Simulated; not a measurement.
# NaLaS2: the cell at several levels of theory, part 2 of 3

The system is NaLaS2 as one 4-atom ordering (R-3m) on the rocksalt lattice, a generated structure that needn't be the ground state.

Plane waves.

**3. Relaxation with r2SCAN**

Start: the result of step 2.

Input file input.yaml:

```yaml
crystal:
  lattice:
    - [2.1164688035, 1.2219438334, 6.6607732053]
    - [-2.1164688035, 1.2219438334, 6.6607732053]
    - [0.0, -2.4438876669, 6.6607732053]
  atoms:
    - { symbol: Na, position: [1.0, 0.0, 0.0] }
    - { symbol: La, position: [0.5, 0.5, 0.5] }
    - { symbol: S, position: [0.2446388497, 0.2446388497, 0.2446388497] }
    - { symbol: S, position: [0.7553611503, 0.7553611503, 0.7553611503] }
kpoints:
  mp_grid: { grid: [6, 6, 6] }
hamiltonian:
  xc: r2scan
scf:
  occupations: { method: fermi_dirac, width: 0.02 }
relax:
  f_tol: 0.005
  cell: {}
output:
  write_density: true
  write_potential: true
  elf: true
  volumetric_format: npy
```

The run is started by

```sh
> dft run input.yaml --threads 2 --pin off --max-ram 2211MiB --backend cpu --events-out ev --progress --plain --runs-dir out
```

The program printed:

```text
Warning: RAYON_NUM_THREADS=2 ignored (pool sized by the plan → 2); use --threads N
basis.fft_grid_basis auto: the FFT boxes are laid along the combinations [[1, -1, 0], [0, 1, 0], [0, -1, 1]] of the cell's own vectors, 4.233, 7.095 and 4.233 Å long. The dense box has 32×54×32 points. Along the cell's own vectors, as sized, it would have 54×54×54, 2.85 times as many. Of the 12 symmetry operations that the crystal satisfies within crystal.symmetry.tolerance (time reversal apart; of a slab, those that keep its plane) the dense box along the cell's own vectors carries 12, and the one as laid loses 8 of those. basis.fft_grid_basis: typed keeps the cell's own vectors: state it where this run's energies or levels are differenced outside the engine with another run's, or held beside a run that keeps those vectors. Those combinations have planes normal to reciprocal vector 3, as the cell's own vectors have. Each planar average written beside output.write_density, output.write_potential has a row for each plane of the box: 32. The volumetric files lie along those combinations, not along the cell's own vectors: a cube or XSF file states them, and fields.json those of NumPy files.
Engine: dft, aarch64-unknown-linux-gnu
Pseudopotentials: kind: paw
Pseudopotential: Na, paw, valence charge 9, recommended cutoff 500 eV (meta_gga), Na.paw
Pseudopotential: La, paw, valence charge 11, recommended cutoff 500 eV (meta_gga), La.paw
Pseudopotential: S, paw, valence charge 6, recommended cutoff 500 eV (meta_gga), S.paw
Functional definition: r2SCAN
  parameter k0 = 0.174
  parameter k1 = 0.065
  parameter a1 = 4.9479
  exchange = r2scan_x(k0 = k0, k1 = k1, a1 = a1)
  correlation = r2scan_c
Crystal: 4 atoms, lattice volume = 103.357 Å³
Basis set: ecut = 500 eV, 2629 PW (Γ), FFT grids on a1−a2, a2, −a2+a3, exchange–correlation on 128×216×128 points (64 copies of the dense FFT grid, shifted against one another)
Bands: 20, of which v1, the nominal top of the filled ones, is band 16 counted from 1 (15 counted from 0)
Symmetry: 12 space group operations
Space group: R-3m (ITA 166), of the structure as read, at distance tolerance 4.7e-5 Å
k-points: 32 of 216
Non-local potential: Na, projectors of the file, l = 0: 3, l = 1: 2, l = 2: 1
Non-local potential: La, projectors of the file, l = 0: 3, l = 1: 2, l = 2: 2, l = 3: 3
Non-local potential: S, projectors of the file, l = 0: 2, l = 1: 2, l = 2: 2
PAW form: soft (Blöchl's): semilocal exchange-correlation on the pseudo side does not see the compensation charge
PAW frozen core: Na, regenerated for the run's functional (the file was generated under x = pbe(κ = 0.804, μ = 0.2195149727645171), c = pbe(β = 0.06672455060314922))
PAW frozen core: La, regenerated for the run's functional (the file was generated under x = pbe(κ = 0.804, μ = 0.2195149727645171), c = pbe(β = 0.06672455060314922))
PAW frozen core: S, regenerated for the run's functional (the file was generated under x = pbe(κ = 0.804, μ = 0.2195149727645171), c = pbe(β = 0.06672455060314922))
PAW one-centre angular grid: Na, 302 points (default); XC on 339 of its mesh's 2595 points in the sphere
PAW one-centre angular grid: La, 974 points (default); XC on 160 Gauss nodes
PAW one-centre angular grid: S, 302 points (default); XC on 160 Gauss nodes
Initial density: superposition of atomic densities (neutral atoms: chi_scale 0, normalization atom), corrected by the library's trained network
Initial wavefunctions: pseudopotential atomic-orbital guess
Functional: x = r2scan, c = r2scan; τ floored in thin density (d = 2e-4 eV/Å³)
SCF iter   1: F=—  HF=-9573.411952 eV  |F-HF|=—  |Δ(HF+E_count)|=         —  Δρ=7.26e-3  dr2=7.44e-2  dr2_τ=1.37e-2  ethr=1.77e-3  ⟨swp⟩=4.8  Hψ=2740  notcnv=0
preconditioner: auto → Resta (q_TF=auto, 2.244 Å⁻¹)  ε∞=3.4  [insulator: Δε(μ)=3.041 eV  Ē_g=11.061 eV  σ=0.020 eV  W_gap=1.00  n_scr=22 (ndim 8)  ℏωp=17.1 eV  f_vac=0.002  D(μ)=0.00/eV (n_scr^D=0)  ε∞_Penn≈3.4]
SCF iter   2: F=—  HF=-9573.448769 eV  |F-HF|=—  |Δ(HF+E_count)|=   3.68e-2  Δρ=2.89e-3  dr2=8.72e-3  dr2_τ=8.05e-4  ethr=2.32e-4  ⟨swp⟩=3.3  Hψ=1536  notcnv=0
SCF iter   3: F=—  HF=-9573.447220 eV  |F-HF|=—  |Δ(HF+E_count)|=   1.55e-3  Δρ=8.01e-4  dr2=4.15e-4  dr2_τ=3.36e-5  ethr=2.72e-5  ⟨swp⟩=4.1  Hψ=1433  notcnv=0
SCF iter   4: F=—  HF=-9573.447346 eV  |F-HF|=—  |Δ(HF+E_count)|=   1.26e-4  Δρ=1.56e-4  dr2=2.32e-5  dr2_τ=9.57e-7  ethr=1.30e-6  ⟨swp⟩=2.3  Hψ=1238  notcnv=0
SCF iter   5: F=—  HF=-9573.447353 eV  |F-HF|=—  |Δ(HF+E_count)|=   7.17e-6  Δρ=2.91e-5  dr2=7.22e-7  dr2_τ=8.74e-8  ethr=7.26e-8  ⟨swp⟩=2.0  Hψ=1093  notcnv=0
SCF iter   6: F=-9573.447353 eV  HF=-9573.447353 eV  |F-HF|=1.36e-8  |Δ(HF+E_count)|=   2.89e-8  Δρ=5.22e-6  dr2=2.39e-8  dr2_τ=1.22e-9  ethr=3.13e-10  ⟨swp⟩=8.9  Hψ=4863  notcnv=0
SCF 1 converged in 6 iterations: F = -9573.447353 eV  dr2 = 2.39e-8
  Residual-converged pass: ⟨swp⟩=1.0  Hψ=769  notcnv=0  max |occ|·‖R‖ = 7.1e-9 eV (tolerance 1.0e-8 eV)  dr2=2.39e-8  dr2_τ=1.22e-9  dr2_onsite=6.93e-9  max |Δocc| = 0.0e0
relax step   1: F+E_penalty+E_count = -9573.44735266 eV  Δ(F+E_penalty+E_count) = +0.000e0 eV  max|allowed force component| = 6.737e-2 eV/Å  Δτ_max = 0.0000 Å  P = -0.227 GPa  Ω = 103.357 Å³  (6 SCF iters, dr2 threshold 1.00e-7 eV, accepted)
Crystal: 4 atoms, lattice volume = 102.682 Å³
Basis set: ecut = 500 eV, 2617 PW (Γ), FFT grids on a1−a2, a2, −a2+a3, exchange–correlation on 128×216×128 points (64 copies of the dense FFT grid, shifted against one another)
Initial density: handed on by an earlier stage of this run
Initial wavefunctions: those handed on with the density
iter 1 solved again at ethr=1.57e-6 eV; its pass at ethr=3.10e-3 eV (dr2=5.04e-4 eV) is discarded
SCF iter   1: F=—  HF=-9573.449674 eV  |F-HF|=—  |Δ(HF+E_count)|=         —  Δρ=6.01e-4  dr2=4.45e-4  dr2_τ=3.19e-3  ethr=1.57e-6  ⟨swp⟩=2.1  Hψ=4935  notcnv=0
preconditioner: auto → Resta (q_TF=auto, 2.246 Å⁻¹)  ε∞=3.5  [insulator: Δε(μ)=2.931 eV  Ē_g=10.789 eV  σ=0.020 eV  W_gap=1.00  n_scr=22 (ndim 8)  ℏωp=17.2 eV  f_vac=0.001  D(μ)=0.00/eV (n_scr^D=0)  ε∞_Penn≈3.5]
SCF iter   2: F=—  HF=-9573.448927 eV  |F-HF|=—  |Δ(HF+E_count)|=   7.47e-4  Δρ=2.97e-4  dr2=1.29e-4  dr2_τ=3.26e-6  ethr=1.39e-6  ⟨swp⟩=2.1  Hψ=1283  notcnv=0
SCF iter   3: F=—  HF=-9573.448898 eV  |F-HF|=—  |Δ(HF+E_count)|=   2.87e-5  Δρ=8.09e-5  dr2=7.50e-6  dr2_τ=6.50e-7  ethr=4.04e-7  ⟨swp⟩=2.0  Hψ=831  notcnv=0
SCF iter   4: F=—  HF=-9573.448901 eV  |F-HF|=—  |Δ(HF+E_count)|=   3.24e-6  Δρ=2.49e-5  dr2=7.60e-7  dr2_τ=4.42e-8  ethr=2.35e-8  ⟨swp⟩=2.1  Hψ=1074  notcnv=0
SCF iter   5: F=-9573.448901 eV  HF=-9573.448901 eV  |F-HF|=1.15e-8  |Δ(HF+E_count)|=   2.13e-7  Δρ=8.93e-6  dr2=1.10e-7  dr2_τ=3.32e-9  ethr=8.86e-10  ⟨swp⟩=9.0  Hψ=4472  notcnv=0
SCF 2 converged in 5 iterations: F = -9573.448901 eV  dr2 = 1.10e-7
  Residual-converged pass: ⟨swp⟩=1.0  Hψ=768  notcnv=0  max |occ|·‖R‖ = 7.1e-9 eV (tolerance 1.0e-8 eV)  dr2=1.10e-7  dr2_τ=3.32e-9  dr2_onsite=1.26e-9  max |Δocc| = 0.0e0
relax step   2: F+E_penalty+E_count = -9573.44890128 eV  Δ(F+E_penalty+E_count) = -1.549e-3 eV  max|allowed force component| = 4.621e-2 eV/Å  Δτ_max = 0.0213 Å  P = -0.244 GPa  Ω = 102.682 Å³  energy of the carried Pulay correction = +9.338e-5 eV  (5 SCF iters, dr2 threshold 2.84e-7 eV, accepted)
Crystal: 4 atoms, lattice volume = 102.366 Å³
Basis set: ecut = 500 eV, 2599 PW (Γ), FFT grids on a1−a2, a2, −a2+a3, exchange–correlation on 128×216×128 points (64 copies of the dense FFT grid, shifted against one another)
iter 1 solved again at ethr=4.64e-7 eV; its pass at ethr=3.10e-3 eV (dr2=1.48e-4 eV) is discarded
SCF iter   1: F=—  HF=-9573.449273 eV  |F-HF|=—  |Δ(HF+E_count)|=         —  Δρ=2.03e-4  dr2=1.58e-4  dr2_τ=1.46e-4  ethr=4.64e-7  ⟨swp⟩=2.4  Hψ=4923  notcnv=0
preconditioner: auto → Resta (q_TF=auto, 2.248 Å⁻¹)  ε∞=3.5  [insulator: Δε(μ)=2.930 eV  Ē_g=10.786 eV  σ=0.020 eV  W_gap=1.00  n_scr=22 (ndim 8)  ℏωp=17.2 eV  f_vac=0.001  D(μ)=0.00/eV (n_scr^D=0)  ε∞_Penn≈3.5]
SCF iter   2: F=—  HF=-9573.449542 eV  |F-HF|=—  |Δ(HF+E_count)|=   2.70e-4  Δρ=9.94e-5  dr2=1.55e-5  dr2_τ=1.27e-6  ethr=4.64e-7  ⟨swp⟩=2.0  Hψ=1280  notcnv=0
SCF iter   3: F=—  HF=-9573.449542 eV  |F-HF|=—  |Δ(HF+E_count)|=   2.93e-7  Δρ=4.58e-5  dr2=2.89e-6  dr2_τ=9.90e-8  ethr=4.86e-8  ⟨swp⟩=2.0  Hψ=984  notcnv=0
SCF iter   4: F=-9573.449543 eV  HF=-9573.449543 eV  |F-HF|=7.47e-8  |Δ(HF+E_count)|=   8.46e-7  Δρ=9.56e-6  dr2=1.09e-7  dr2_τ=4.45e-9  ethr=1.04e-9  ⟨swp⟩=7.0  Hψ=4423  notcnv=0
SCF 3 converged in 4 iterations: F = -9573.449543 eV  dr2 = 1.09e-7
relax step   3: F+E_penalty+E_count = -9573.44954341 eV  Δ(F+E_penalty+E_count) = -6.421e-4 eV  max|allowed force component| = 4.642e-3 eV/Å  Δτ_max = 0.0030 Å  P = -0.043 GPa  Ω = 102.366 Å³  energy of the carried Pulay correction = +1.372e-4 eV  (4 SCF iters, dr2 threshold 3.32e-7 eV, accepted)
Crystal: 4 atoms, lattice volume = 102.256 Å³
iter 1 solved again at ethr=2.43e-8 eV; its pass at ethr=3.10e-3 eV (dr2=7.77e-6 eV) is discarded
SCF iter   1: F=—  HF=-9573.449545 eV  |F-HF|=—  |Δ(HF+E_count)|=         —  Δρ=6.35e-5  dr2=7.64e-6  dr2_τ=1.14e-5  ethr=2.43e-8  ⟨swp⟩=3.1  Hψ=5150  notcnv=0
preconditioner: auto → Resta (q_TF=auto, 2.248 Å⁻¹)  ε∞=3.5  [insulator: Δε(μ)=2.933 eV  Ē_g=10.794 eV  σ=0.020 eV  W_gap=1.00  n_scr=22 (ndim 8)  ℏωp=17.2 eV  f_vac=0.001  D(μ)=0.00/eV (n_scr^D=0)  ε∞_Penn≈3.5]
SCF iter   2: F=—  HF=-9573.449589 eV  |F-HF|=—  |Δ(HF+E_count)|=   4.40e-5  Δρ=3.50e-5  dr2=1.23e-6  dr2_τ=7.55e-8  ethr=2.39e-8  ⟨swp⟩=2.0  Hψ=1152  notcnv=0
SCF iter   3: F=—  HF=-9573.449590 eV  |F-HF|=—  |Δ(HF+E_count)|=   6.10e-7  Δρ=1.48e-5  dr2=2.49e-7  dr2_τ=8.20e-9  ethr=3.84e-9  ⟨swp⟩=2.7  Hψ=1114  notcnv=0
SCF iter   4: F=-9573.449590 eV  HF=-9573.449590 eV  |F-HF|=9.85e-9  |Δ(HF+E_count)|=   2.04e-7  Δρ=2.67e-6  dr2=9.00e-9  dr2_τ=8.08e-10  ethr=4.84e-11  ⟨swp⟩=6.2  Hψ=4258  notcnv=0
SCF 4 converged in 4 iterations: F = -9573.449590 eV  dr2 = 9.00e-9
relax step   4: F+E_penalty+E_count = -9573.44958990 eV  Δ(F+E_penalty+E_count) = -4.649e-5 eV  max|allowed force component| = 3.753e-4 eV/Å  Δτ_max = 0.0003 Å  P = +0.001 GPa  Ω = 102.256 Å³  energy of the carried Pulay correction = +1.525e-4 eV  (4 SCF iters, dr2 threshold 1.55e-8 eV, accepted)
Initial wavefunctions: pseudopotential atomic-orbital guess (no wavefunctions were taken with the density)
iter 1 solved again at ethr=1.42e-7 eV; its pass at ethr=3.10e-3 eV (dr2=4.53e-5 eV) is discarded
SCF iter   1: F=—  HF=-9573.449437 eV  |F-HF|=—  |Δ(HF+E_count)|=         —  Δρ=1.13e-5  dr2=2.08e-8  dr2_τ=5.76e-8  ethr=1.42e-7  ⟨swp⟩=3.6  Hψ=4719  notcnv=0
eigensolver tolerance schedule: the retry pair's looser diagonalisation over-reported the residual by 2177.32 of it (diagonalisation noise at 0.11 of the residual, at the tolerance the schedule requests for it); recorded, not acted on — ethr = c·dr2/N_el stays at c = 1.0e-1
SCF iter   2: F=—  HF=-9573.449436 eV  |F-HF|=—  |Δ(HF+E_count)|=   7.37e-7  Δρ=6.16e-6  dr2=8.01e-9  dr2_τ=6.67e-9  ethr=6.50e-11  ⟨swp⟩=3.0  Hψ=1286  notcnv=0
SCF iter   3: F=—  HF=-9573.449436 eV  |F-HF|=—  |Δ(HF+E_count)|=   2.59e-8  Δρ=9.91e-7  dr2=2.27e-9  dr2_τ=1.84e-10  ethr=2.50e-11  ⟨swp⟩=2.0  Hψ=1120  notcnv=0
SCF iter   4: F=—  HF=-9573.449436 eV  |F-HF|=—  |Δ(HF+E_count)|=  1.56e-10  Δρ=4.27e-7  dr2=2.43e-10  dr2_τ=5.43e-11  ethr=7.08e-12  ⟨swp⟩=2.0  Hψ=832  notcnv=0
SCF iter   5: F=-9573.449436 eV  HF=-9573.449436 eV  |F-HF|=1.09e-11  |Δ(HF+E_count)|=  7.82e-11  Δρ=1.11e-7  dr2=9.24e-12  dr2_τ=1.90e-12  ethr=1.00e-12  ⟨swp⟩=5.0  Hψ=3267  notcnv=0
SCF 5 converged in 5 iterations: F = -9573.449436 eV  dr2 = 9.24e-12
relax step   5: F+E_penalty+E_count = -9573.44943602 eV  Δ(F+E_penalty+E_count) = +1.539e-4 eV  max|allowed force component| = 3.453e-4 eV/Å  Δτ_max = 0.0000 Å  P = +0.000 GPa  Ω = 102.256 Å³  stress off target by 2.94e-3 GPa  SCF on the basis re-selected at this cell (its energy is not comparable with the rows above)  (5 SCF iters)
basis re-selected at this cell: Δ(F+E_penalty+E_count) = +1.539e-4 eV, ΔP = -0.000 GPa vs the last step (what re-selecting the basis moved, of the pressure what is left beyond the Pulay correction that the steps carried, after the strain that the cell walked since its last selection, with what the two solves' SCF thresholds leave and, on support functions, any second-order correction that the steps lacked; it is no measure of the basis error at this ecutwfc). This SCF's stress stands 2.94e-3 GPa from its target on what of the cell is left free (relax.cell.stress_tol is 5.00e-2 GPa) and its largest allowed force component is 3.45e-4 eV/Å (relax.f_tol is 5.00e-3 eV/Å): within both
SCF converged after 5 iterations
Free energy (F): -9573.449436 eV
Harris-Foulkes:  -9573.449436 eV  (|F-HF|=1.09e-11)
Internal energy: -9573.449436 eV  (E = F + TS)
E sigma→0 (E₀):  -9573.449436 eV
Fermi energy:    6.518962 eV
--- Per-component energies (eV) ---
  E_band       = -292.659794
  E_kinetic    = 526.488884
  E_local      = -1915.358975  (includes V_loc(G=0)·N_el)
  E_nonlocal   = 267.042628
  E_hartree    = 670.366714
  E_xc         = -354.035798
  E_vxc        = -406.694430  (∫ρ·V_xc dr)
  E_paw        = -6925.143457  (= ΣΔE_a)
  E_vpaw       = -126.925441  (= ΣTr[D̂ρ^β])
  E_aug_tail   = -0.000000  (compensation charges beyond the density's cutoff)
  E_vtau       = 22.054106  (kinetic-family band-sum trace: ∫τ·v_τ [+ j·A + Jᵃ·Aᵃ] dr)
  E_ewald      = -1842.632143
  E_core_change = -0.177288  (= ΣΔE_core)
  E_smearing   = -0.000000  (= −TS)
  E_closure    = 0.000000  (closes the sum)
  Σ components = -9573.449436   (vs F -9573.449436, Δ=0.00e0)
--- Forces (eV/Å), atoms counted from 1 ---
  atom   1  Na     0.00000000    -0.00000000    -0.00000000
  atom   2  La     0.00000000     0.00000000     0.00000000
  atom   3  S      0.00000000    -0.00000000     0.00034527
  atom   4  S     -0.00000000     0.00000000    -0.00034527
  max |Σ_I F_I| component: 8.94e-30 eV/Å
--- Stress (GPa, compression-positive) ---
        0.001765       0.000000      -0.000000
        0.000000       0.001765       0.000000
       -0.000000       0.000000      -0.002935
  P = ⅓ Tr σ = 0.0002 GPa (0.002 kbar)
--- Band table (eV; the first three rows and the last of 32) ---
  k-point 0: bands = ["-47.4300", "-26.8694", "-17.8520", "-17.8354", "-17.8354", "-10.5324", "-9.9990", "-9.9990", "-6.2128", "-5.1568", "2.5287", "3.5626", "3.5626", "4.9584", "4.9584", "4.9996", "9.1871", "9.2026", "9.2026", "9.4525"]
  k-point 1: bands = ["-47.4300", "-26.8590", "-17.8514", "-17.8376", "-17.8359", "-10.4669", "-10.2093", "-10.0292", "-5.9594", "-5.3101", "2.8121", "3.5346", "3.6453", "4.2927", "4.8251", "5.0126", "8.7665", "9.2455", "9.3626", "9.4694"]
  k-point 2: bands = ["-47.4299", "-26.8382", "-17.8502", "-17.8420", "-17.8369", "-10.5901", "-10.3033", "-10.0884", "-5.8193", "-5.2904", "3.1287", "3.2980", "3.6958", "4.0122", "4.6091", "4.7367", "8.6123", "9.2640", "9.2765", "9.4212"]
  k-point 31: bands = ["-47.4300", "-26.8694", "-17.8518", "-17.8354", "-17.8354", "-10.5452", "-9.9991", "-9.9991", "-6.0422", "-5.3420", "3.4046", "3.6378", "3.6378", "3.7758", "4.8387", "4.8387", "9.1391", "9.2695", "9.2695", "9.4421"]
--- Relaxed structure (4 steps of the walk, 4 accepted, 1 SCFs on fresh bases) ---
  F+E_penalty+E_count = -9573.44943602 eV   max|allowed force component| = 3.453e-4 eV/Å   (the final SCF, on the basis selected at the relaxed cell)
  cell:  # Å, volume = 102.2564 Å³
    - [2.112362761865015, 1.219573209172354, 6.6155057970576046]
    - [-2.112362761865015, 1.219573209172354, 6.6155057970576046]
    - [-1.7440495854731365e-33, -2.439146418394368, 6.615505797048449]
  atoms:
    - { symbol: Na, position: [1.0, 1.1102230246251565e-16, 0.0] }
    - { symbol: La, position: [0.4999999999999999, 0.4999999999999999, 0.5] }
    - { symbol: S, position: [0.2455731115324861, 0.2455731115324861, 0.24557311153248607] }
    - { symbol: S, position: [0.7544268884675139, 0.7544268884675139, 0.7544268884675138] }
```

Wall time 25 s (2 threads of Arm Neoverse V2, shared host); peak memory 0.69 GiB.

Ionic steps:

```csv
step,energy change (meV/atom),largest force (eV/Å),pressure (GPa),volume (Å³/atom)
1,0.0,0.0674,-0.23,25.839
2,-0.4,0.0462,-0.24,25.670
3,-0.5,0.0046,-0.04,25.592
4,-0.6,0.0004,0.00,25.564
5,-0.5,0.0003,0.00,25.564
```

The table lists every geometry solved, with passes on a fresh basis, whose energies don't compare exactly with the rows above.

|  | before | after | change |
| --- | --- | --- | --- |
| a (Å) | 4.233 | 4.225 | -0.19 % |
| c (Å) | 19.982 | 19.847 | -0.68 % |
| volume (Å³/atom) | 25.839 | 25.564 | -1.06 % |
| shortest distance (Å) | 2.898 | 2.899 | +0.01 % |
| space group | R-3m | R-3m | same |

The maps below are laid out on this run's own conventional cell (a, b, c = 4.225, 4.225, 19.847 Å).

Density in a lattice plane of the grid's cell (edges 4.22 and 19.85 Å, at 0.000 of the third edge), which holds Na and La and S.

Ten even steps from '0' (0.02 e/Å³) to '9' (20.75 e/Å³):
```
000000
000000
000000
000000
000000
000000
000000
000000
000000
000000
000000
000000
000000
000000
000000
000000
000000
000000
000000
900000
```
Columns run along the first of these edges and rows up along the second, over one cell in 6 and 20 even steps from the bottom left corner. Atoms in the plane (fractional): Na at (0.00, 0.00), La at (1.00, 0.50), S at (0.00, 0.25), S at (1.00, 0.75).

ELF in the same plane.

Ten even steps from '0' (0.01) to '9' (0.85):
```
006860
016761
201310
991119
097079
992029
000000
017971
953835
091019
953835
017971
000000
992029
097079
991119
201310
016761
006860
160006
```
Columns run along the first of these edges and rows up along the second, over one cell in 6 and 20 even steps from the bottom left corner. Atoms in the plane (fractional): Na at (0.00, 0.00), La at (1.00, 0.50), S at (0.00, 0.25), S at (1.00, 0.75).

Both are smooth fields of the valence electrons: close to the nuclei they are not physical.

Maxima of ELF outside the ion cores: 0.88 in the shell around S, 0.9 Å from S.

[end of part 2 of 3]
